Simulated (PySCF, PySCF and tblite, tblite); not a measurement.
# C4H9NSe: a path driven as ring inversion, and NMR exchange, part 2 of 3

PySCF and tblite. Atoms count from 0. Earlier steps stand in the parts before.

## 16. Shieldings, start: PBE0/pcSseg-1

The job: settings as JSON, then the geometry in Å.

```
{"job": {"kind": "nmr", "xc": "PBE0", "basis": "pcSseg-1", "pop": false}, "charge": 0, "multiplicity": 1}
C      1.111569     0.857945    -0.012335
C      1.419525    -0.463572     0.688904
Se    -0.142887    -1.098933     1.710994
C     -1.356836    -0.915472     0.167678
C     -1.241898     0.474812    -0.454152
N      0.057691     0.799359    -1.003034
H      2.018608     1.209159    -0.515542
H      0.823330     1.607380     0.731511
H      1.678151    -1.243332    -0.032491
H      2.234734    -0.349354     1.403219
H     -1.091149    -1.693966    -0.552455
H     -2.364904    -1.098046     0.539511
H     -1.479989     1.232383     0.299070
H     -1.973129     0.559530    -1.264931
H      0.302768     0.130097    -1.727861
```

Output:

```text
coarse grid: 55424 points
cycle   1  E = -2613.2839341947  dE = -3.766e-01  |g| = 7.133e-01  |ddm| = 3.554e+00
cycle   2  E = -2613.2878024235  dE = -3.868e-03  |g| = 4.845e-01  |ddm| = 6.696e-01
cycle   3  E = -2613.3128082700  dE = -2.501e-02  |g| = 1.574e-01  |ddm| = 4.753e-01
cycle   4  E = -2613.3180673973  dE = -5.259e-03  |g| = 2.865e-02  |ddm| = 1.817e-01
cycle   5  E = -2613.3182628777  dE = -1.955e-04  |g| = 4.861e-03  |ddm| = 3.371e-02
cycle   6  E = -2613.3182679659  dE = -5.088e-06  |g| = 1.769e-03  |ddm| = 5.645e-03
final grid: 117248 points
cycle   7  E = -2613.3183056704  dE =  6.383e-07  |g| = 2.552e-03  |ddm| = 4.151e-03
cycle   8  E = -2613.3183040167  dE =  1.654e-06  |g| = 3.738e-03  |ddm| = 5.028e-03
cycle   9  E = -2613.3183071128  dE = -3.096e-06  |g| = 1.238e-04  |ddm| = 2.971e-03
cycle  10  E = -2613.3183071169  dE = -4.150e-09  |g| = 2.145e-05  |ddm| = 1.726e-04
cycle  11  E = -2613.3183071170  dE = -6.366e-11  |g| = 4.241e-06  |ddm| = 1.852e-05
converged SCF energy = -2613.3183071170

GIAO shielding tensors (ppm)
atom      isotropic    diamagn.    paramagn.     s11        s22        s33       span
  0 C      133.501     243.129    -109.628    123.675    133.423    143.404     19.728
  1 C      154.550     248.044     -93.494    138.911    160.749    163.988     25.077
  2 Se    1565.378    2997.553   -1432.175   1161.892   1651.893   1882.350    720.458
  3 C      154.560     248.040     -93.480    138.926    160.755    163.999     25.073
  4 C      133.510     243.130    -109.621    123.688    133.435    143.406     19.718
  5 N      208.931     319.400    -110.469    181.587    181.648    263.559     81.972
  6 H       28.192      28.482      -0.290     22.462     27.169     34.944     12.482
  7 H       28.605      29.021      -0.416     24.592     27.650     33.573      8.980
  8 H       29.091      30.137      -1.046     23.665     27.576     36.033     12.368
  9 H       29.720      29.438       0.282     24.811     27.078     37.269     12.458
 10 H       29.093      30.137      -1.044     23.667     27.577     36.035     12.368
 11 H       29.721      29.437       0.283     24.812     27.079     37.271     12.459
 12 H       28.606      29.022      -0.416     24.593     27.651     33.574      8.980
 13 H       28.192      28.482      -0.290     22.462     27.169     34.945     12.484
 14 H       31.768      33.116      -1.348     25.376     30.333     39.593     14.217
```

Run time: 21 s. Hardware: 1 thread of INTEL XEON PLATINUM 8581C at 2.10GHz, shared host; peak memory 0.74 GiB.

Key values: HOMO -5.91 eV, LUMO 0.46 eV; dipole 1.31 D.

## 17. Shieldings, saddle of leg 7: PBE0/pcSseg-1

The job: settings as JSON, then the geometry in Å.

```
{"job": {"kind": "nmr", "xc": "PBE0", "basis": "pcSseg-1", "pop": false}, "charge": 0, "multiplicity": 1}
C      1.231800     0.628923    -0.120000
C      1.455822    -0.638703     0.706068
Se    -0.178385    -1.557264     1.361962
C     -1.616869    -0.761671     0.257172
C     -1.077249     0.281327    -0.702736
N     -0.122525     1.133414    -0.013233
H      1.495303     0.419654    -1.174261
H      1.907977     1.406649     0.243748
H      2.019650    -1.378194     0.135652
H      2.004428    -0.415409     1.621337
H     -2.121558    -1.572231    -0.269733
H     -2.304267    -0.302258     0.967516
H     -1.917156     0.885305    -1.057799
H     -0.618832    -0.208076    -1.579049
H     -0.158139     2.078536    -0.376644
```

Output:

```text
coarse grid: 55424 points
cycle   1  E = -2613.2699196189  dE = -3.875e-01  |g| = 7.096e-01  |ddm| = 3.575e+00
cycle   2  E = -2613.2709755817  dE = -1.056e-03  |g| = 4.920e-01  |ddm| = 7.196e-01
cycle   3  E = -2613.2975176020  dE = -2.654e-02  |g| = 1.713e-01  |ddm| = 5.137e-01
cycle   4  E = -2613.3039028426  dE = -6.385e-03  |g| = 2.911e-02  |ddm| = 1.850e-01
cycle   5  E = -2613.3040793452  dE = -1.765e-04  |g| = 3.111e-03  |ddm| = 2.859e-02
cycle   6  E = -2613.3040808632  dE = -1.518e-06  |g| = 1.141e-03  |ddm| = 4.216e-03
final grid: 117248 points
cycle   7  E = -2613.3041187532  dE =  9.435e-09  |g| = 1.338e-03  |ddm| = 3.076e-03
cycle   8  E = -2613.3041185652  dE =  1.880e-07  |g| = 1.663e-03  |ddm| = 2.858e-03
cycle   9  E = -2613.3041191350  dE = -5.698e-07  |g| = 1.556e-04  |ddm| = 1.469e-03
cycle  10  E = -2613.3041191401  dE = -5.070e-09  |g| = 1.790e-05  |ddm| = 1.720e-04
cycle  11  E = -2613.3041191401  dE = -5.139e-11  |g| = 1.707e-06  |ddm| = 2.101e-05
converged SCF energy = -2613.3041191401

GIAO shielding tensors (ppm)
atom      isotropic    diamagn.    paramagn.     s11        s22        s33       span
  0 C      138.125     243.004    -104.878    114.921    132.549    166.906     51.985
  1 C      161.812     244.869     -83.057    131.766    173.668    180.003     48.237
  2 Se    1756.445    2994.811   -1238.366   1548.509   1646.711   2074.116    525.607
  3 C      154.792     244.803     -90.011    131.491    164.059    168.826     37.335
  4 C      136.848     244.556    -107.708    109.989    138.730    161.827     51.838
  5 N      222.562     317.926     -95.364    196.518    206.333    264.836     68.318
  6 H       28.817      29.420      -0.603     22.872     28.348     35.232     12.360
  7 H       28.271      28.590      -0.319     23.333     26.865     34.614     11.281
  8 H       28.821      28.829      -0.008     22.348     27.297     36.817     14.469
  9 H       28.820      28.628       0.192     22.376     27.235     36.850     14.474
 10 H       29.056      28.732       0.324     22.828     27.106     37.234     14.406
 11 H       28.388      28.727      -0.339     22.487     26.732     35.944     13.457
 12 H       28.388      28.968      -0.579     23.699     26.775     34.690     10.991
 13 H       29.390      29.889      -0.498     24.835     28.235     35.101     10.266
 14 H       30.841      31.943      -1.102     21.556     28.353     42.616     21.060
```

Run time: 22 s. Hardware: 1 thread of INTEL XEON PLATINUM 8581C at 2.10GHz, shared host; peak memory 0.79 GiB.

Key values: HOMO -5.63 eV, LUMO 0.83 eV; dipole 2.79 D.

The fields below are evaluated on a grid from the run's orbitals.

Frontier orbitals at PBE0/pcSseg-1, with the share of their density that lies nearest to each atom:

```csv
orbital,energy (eV),lies on
HOMO,-5.63,Se2 77 %
LUMO,0.83,Se2 47 %; C1 16 %; C3 6 %
```

ELF in a plane through or near 5 of the atoms.

Ten even steps from '0' (0.00) to '9' (1.00):
```
0000000000000000000000000000
0000000000002232100000000000
0000000000136777530000000000
0000000000258888741000000000
0000000000257657751000000000
0000000111242352541122000000
0000012454573221665676310000
0000014663387535874787310000
0000013441364212632164100000
0000000168982002898531000000
0000000156344235457510000000
0000015774828678237863000000
0000038887446677579999600000
0000016764213553159999600000
0000001211002562017998200000
0000000000001331000110000000
0000000000000000000000000000
0000000000000000000000000000
0000000000000000000000000000
0000000000000000000000000000
```
The map spans 9.8 Å across and 9.3 Å up, centred on the molecule. Atoms in the plane (x, y in Å): C0 (-1.2, -0.6), C1 (-1.5, 0.9), C3 (1.6, 0.8), C4 (1.1, -0.6), H12 (2.0, -1.3).

On the surface of density 0.002 e/bohr³ the electrostatic potential runs from -1.60 V near N5 to 1.41 V near H14.

## 18. Shieldings, end: PBE0/pcSseg-1

The job: settings as JSON, then the geometry in Å.

```
{"job": {"kind": "nmr", "xc": "PBE0", "basis": "pcSseg-1", "pop": false}, "charge": 0, "multiplicity": 1}
C      1.289954     0.221438    -0.299159
C      1.147132    -0.377164     1.086546
Se    -0.275449    -1.752825     1.080480
C     -1.369893    -0.816308    -0.275890
C     -1.121127     0.685148    -0.172418
N      0.189858     1.121994    -0.618855
H      1.391902    -0.604115    -1.025402
H      2.210943     0.814793    -0.345290
H      2.063235    -0.885005     1.386859
H      0.897415     0.386469     1.823257
H     -1.105634    -1.202479    -1.262766
H     -2.410752    -1.058650    -0.063648
H     -1.246966     0.990499     0.873508
H     -1.871793     1.221380    -0.758581
H      0.187420     1.289643    -1.618826
```

Output:

```text
coarse grid: 55424 points
cycle   1  E = -2613.2766160834  dE = -3.767e-01  |g| = 7.108e-01  |ddm| = 3.566e+00
cycle   2  E = -2613.2791945248  dE = -2.578e-03  |g| = 4.865e-01  |ddm| = 6.475e-01
cycle   3  E = -2613.3040628305  dE = -2.487e-02  |g| = 1.642e-01  |ddm| = 4.651e-01
cycle   4  E = -2613.3098440420  dE = -5.781e-03  |g| = 2.911e-02  |ddm| = 1.780e-01
cycle   5  E = -2613.3100418180  dE = -1.978e-04  |g| = 5.370e-03  |ddm| = 3.105e-02
cycle   6  E = -2613.3100480527  dE = -6.235e-06  |g| = 1.820e-03  |ddm| = 5.609e-03
final grid: 117248 points
cycle   7  E = -2613.3099608481  dE =  6.272e-07  |g| = 2.504e-03  |ddm| = 3.488e-03
cycle   8  E = -2613.3099593691  dE =  1.479e-06  |g| = 3.582e-03  |ddm| = 4.784e-03
cycle   9  E = -2613.3099622361  dE = -2.867e-06  |g| = 8.699e-05  |ddm| = 2.791e-03
cycle  10  E = -2613.3099622385  dE = -2.306e-09  |g| = 2.800e-05  |ddm| = 1.431e-04
cycle  11  E = -2613.3099622386  dE = -1.173e-10  |g| = 3.347e-06  |ddm| = 2.245e-05
converged SCF energy = -2613.3099622386

GIAO shielding tensors (ppm)
atom      isotropic    diamagn.    paramagn.     s11        s22        s33       span
  0 C      139.311     244.053    -104.742    132.957    136.902    148.074     15.117
  1 C      159.445     246.223     -86.778    143.030    164.004    171.301     28.271
  2 Se    1569.101    2996.728   -1427.627   1343.207   1440.714   1923.382    580.176
  3 C      156.967     247.623     -90.656    141.140    159.150    170.612     29.471
  4 C      140.251     243.311    -103.060    123.712    145.677    151.363     27.651
  5 N      228.233     318.460     -90.227    190.790    212.346    281.564     90.774
  6 H       28.238      29.850      -1.613     24.528     26.760     33.425      8.896
  7 H       28.121      28.158      -0.038     22.446     26.762     35.154     12.708
  8 H       29.341      28.740       0.601     23.394     26.844     37.786     14.393
  9 H       28.447      29.160      -0.713     23.085     26.349     35.906     12.821
 10 H       28.743      29.857      -1.114     23.342     26.958     35.931     12.589
 11 H       29.304      29.207       0.098     23.461     27.169     37.283     13.822
 12 H       28.291      29.340      -1.049     24.283     26.735     33.856      9.572
 13 H       28.575      28.754      -0.179     23.310     27.485     34.931     11.621
 14 H       31.394      32.321      -0.927     22.074     29.837     42.269     20.195
```

Wall time 18 s (1 thread of INTEL XEON PLATINUM 8581C at 2.10GHz, shared host); peak memory 0.75 GiB.

In short: HOMO -5.97 eV, LUMO 0.51 eV; dipole 1.66 D.

## 19. Single-point energy, minimum 2: PBE0/pcSseg-1

The job: settings as JSON, then the geometry in Å.

```
{"job": {"kind": "sp", "xc": "PBE0", "basis": "pcSseg-1", "pop": false}, "charge": 0, "multiplicity": 1}
C      1.010563     0.786443     0.320442
C      1.416926    -0.683286     0.361732
Se    -0.061209    -1.746483     1.135828
C     -1.469714    -0.509461     0.501605
C     -1.057460     0.105107    -0.821757
N     -0.017035     1.111299    -0.653119
H      1.886966     1.402079     0.102282
H      0.647877     1.078200     1.313655
H      1.636919    -1.068975    -0.636104
H      2.284548    -0.834522     1.003252
H     -2.373859    -1.107048     0.388605
H     -1.633756     0.257192     1.258941
H     -1.920234     0.610921    -1.271327
H     -0.758878    -0.708953    -1.505518
H      0.398155     1.303765    -1.557896
```

Output:

```text
coarse grid: 55424 points
cycle   1  E = -2613.2765053567  dE = -3.770e-01  |g| = 7.108e-01  |ddm| = 3.566e+00
cycle   2  E = -2613.2790764856  dE = -2.571e-03  |g| = 4.865e-01  |ddm| = 6.476e-01
cycle   3  E = -2613.3039526462  dE = -2.488e-02  |g| = 1.643e-01  |ddm| = 4.653e-01
cycle   4  E = -2613.3097372716  dE = -5.785e-03  |g| = 2.912e-02  |ddm| = 1.780e-01
cycle   5  E = -2613.3099351778  dE = -1.979e-04  |g| = 5.371e-03  |ddm| = 3.106e-02
cycle   6  E = -2613.3099414145  dE = -6.237e-06  |g| = 1.821e-03  |ddm| = 5.609e-03
final grid: 117248 points
cycle   7  E = -2613.3099687075  dE =  6.187e-07  |g| = 2.520e-03  |ddm| = 3.758e-03
cycle   8  E = -2613.3099672196  dE =  1.488e-06  |g| = 3.601e-03  |ddm| = 4.811e-03
cycle   9  E = -2613.3099701096  dE = -2.890e-06  |g| = 8.739e-05  |ddm| = 2.807e-03
cycle  10  E = -2613.3099701119  dE = -2.316e-09  |g| = 2.745e-05  |ddm| = 1.420e-04
cycle  11  E = -2613.3099701120  dE = -1.041e-10  |g| = 3.256e-06  |ddm| = 2.185e-05
converged SCF energy = -2613.3099701120
```

Run time: 9.1 s. Hardware: 1 thread of INTEL XEON PLATINUM 8581C at 2.10GHz, shared host; peak memory 0.67 GiB.

Key values: HOMO -5.97 eV, LUMO 0.51 eV; dipole 1.66 D.

Single-point energy, saddle of leg 3: PBE0/pcSseg-1:

The job: settings as JSON, then the geometry in Å.

```
{"job": {"kind": "sp", "xc": "PBE0", "basis": "pcSseg-1", "pop": false}, "charge": 0, "multiplicity": 1}
C      1.232015     0.629141    -0.116377
C      1.454109    -0.639049     0.709334
Se    -0.181660    -1.558326     1.360300
C     -1.617392    -0.762132     0.252373
C     -1.075510     0.281799    -0.705244
N     -0.122626     1.133408    -0.012619
H      1.498161     0.420661    -1.170124
H      1.907202     1.406665     0.249613
H      2.019538    -1.378028     0.139844
H      2.000295    -0.416334     1.626188
H     -2.120500    -1.572360    -0.276535
H     -2.306761    -0.303491     0.961292
H     -1.914606     0.885979    -1.061863
H     -0.614843    -0.206760    -1.580843
H     -0.157422     2.078826    -0.375339
```

Output:

```text
coarse grid: 55424 points
cycle   1  E = -2613.2699189651  dE = -3.875e-01  |g| = 7.096e-01  |ddm| = 3.575e+00
cycle   2  E = -2613.2709745820  dE = -1.056e-03  |g| = 4.920e-01  |ddm| = 7.196e-01
cycle   3  E = -2613.2975173464  dE = -2.654e-02  |g| = 1.713e-01  |ddm| = 5.137e-01
cycle   4  E = -2613.3039026542  dE = -6.385e-03  |g| = 2.911e-02  |ddm| = 1.850e-01
cycle   5  E = -2613.3040791531  dE = -1.765e-04  |g| = 3.111e-03  |ddm| = 2.859e-02
cycle   6  E = -2613.3040806710  dE = -1.518e-06  |g| = 1.140e-03  |ddm| = 4.216e-03
final grid: 117248 points
cycle   7  E = -2613.3041182432  dE =  9.156e-09  |g| = 1.338e-03  |ddm| = 3.081e-03
cycle   8  E = -2613.3041180555  dE =  1.877e-07  |g| = 1.663e-03  |ddm| = 2.858e-03
cycle   9  E = -2613.3041186250  dE = -5.695e-07  |g| = 1.556e-04  |ddm| = 1.469e-03
cycle  10  E = -2613.3041186301  dE = -5.065e-09  |g| = 1.793e-05  |ddm| = 1.721e-04
cycle  11  E = -2613.3041186301  dE = -6.230e-11  |g| = 1.707e-06  |ddm| = 2.103e-05
converged SCF energy = -2613.3041186301
```

Wall time 8.3 s (1 thread of INTEL XEON PLATINUM 8581C at 2.10GHz, shared host); peak memory 0.67 GiB.

Key values: HOMO -5.63 eV, LUMO 0.83 eV; dipole 2.79 D.

Single-point energy, minimum 3: PBE0/pcSseg-1:

The job: settings as JSON, then the geometry in Å.

```
{"job": {"kind": "sp", "xc": "PBE0", "basis": "pcSseg-1", "pop": false}, "charge": 0, "multiplicity": 1}
C      1.189336     0.368355    -0.246911
C      1.331330    -0.601596     0.928316
Se    -0.435218    -0.934526     1.736419
C     -1.359337    -0.831750     0.011006
C     -1.209371     0.576967    -0.554554
N      0.006274     1.188639    -0.051733
H      1.147788    -0.186577    -1.198526
H      2.069276     1.014881    -0.280160
H      1.759545    -1.557308     0.620357
H      1.942297    -0.176183     1.723705
H     -0.894828    -1.582153    -0.632407
H     -2.403693    -1.098541     0.166388
H     -2.041037     1.202397    -0.220915
H     -1.235399     0.523942    -1.659290
H      0.121675     2.110416    -0.455745
```

Output:

```text
coarse grid: 55424 points
cycle   1  E = -2613.2689067286  dE = -3.478e-01  |g| = 7.170e-01  |ddm| = 3.615e+00
cycle   2  E = -2613.2679641437  dE =  9.426e-04  |g| = 5.101e-01  |ddm| = 8.388e-01
cycle   3  E = -2613.2980348678  dE = -3.007e-02  |g| = 1.776e-01  |ddm| = 5.926e-01
cycle   4  E = -2613.3049467298  dE = -6.912e-03  |g| = 3.058e-02  |ddm| = 2.001e-01
cycle   5  E = -2613.3051344202  dE = -1.877e-04  |g| = 3.591e-03  |ddm| = 3.124e-02
cycle   6  E = -2613.3051368647  dE = -2.444e-06  |g| = 1.593e-03  |ddm| = 5.572e-03
final grid: 117248 points
cycle   7  E = -2613.3051159239  dE =  3.901e-07  |g| = 2.111e-03  |ddm| = 3.821e-03
cycle   8  E = -2613.3051149209  dE =  1.003e-06  |g| = 2.975e-03  |ddm| = 4.956e-03
cycle   9  E = -2613.3051169709  dE = -2.050e-06  |g| = 1.637e-04  |ddm| = 2.837e-03
cycle  10  E = -2613.3051169767  dE = -5.885e-09  |g| = 1.595e-05  |ddm| = 1.880e-04
cycle  11  E = -2613.3051169768  dE = -4.820e-11  |g| = 3.491e-06  |ddm| = 2.083e-05
converged SCF energy = -2613.3051169768
```

It took 8.8 s on 1 thread of INTEL XEON PLATINUM 8581C at 2.10GHz, shared host; peak memory 0.67 GiB.

In short: HOMO -5.51 eV, LUMO 0.67 eV; dipole 2.69 D.

(Continued in part 3 of 3.)

Hardware for the timed runs behind this: one thread of Intel Xeon Platinum 8581C. The machines were shared with other jobs.
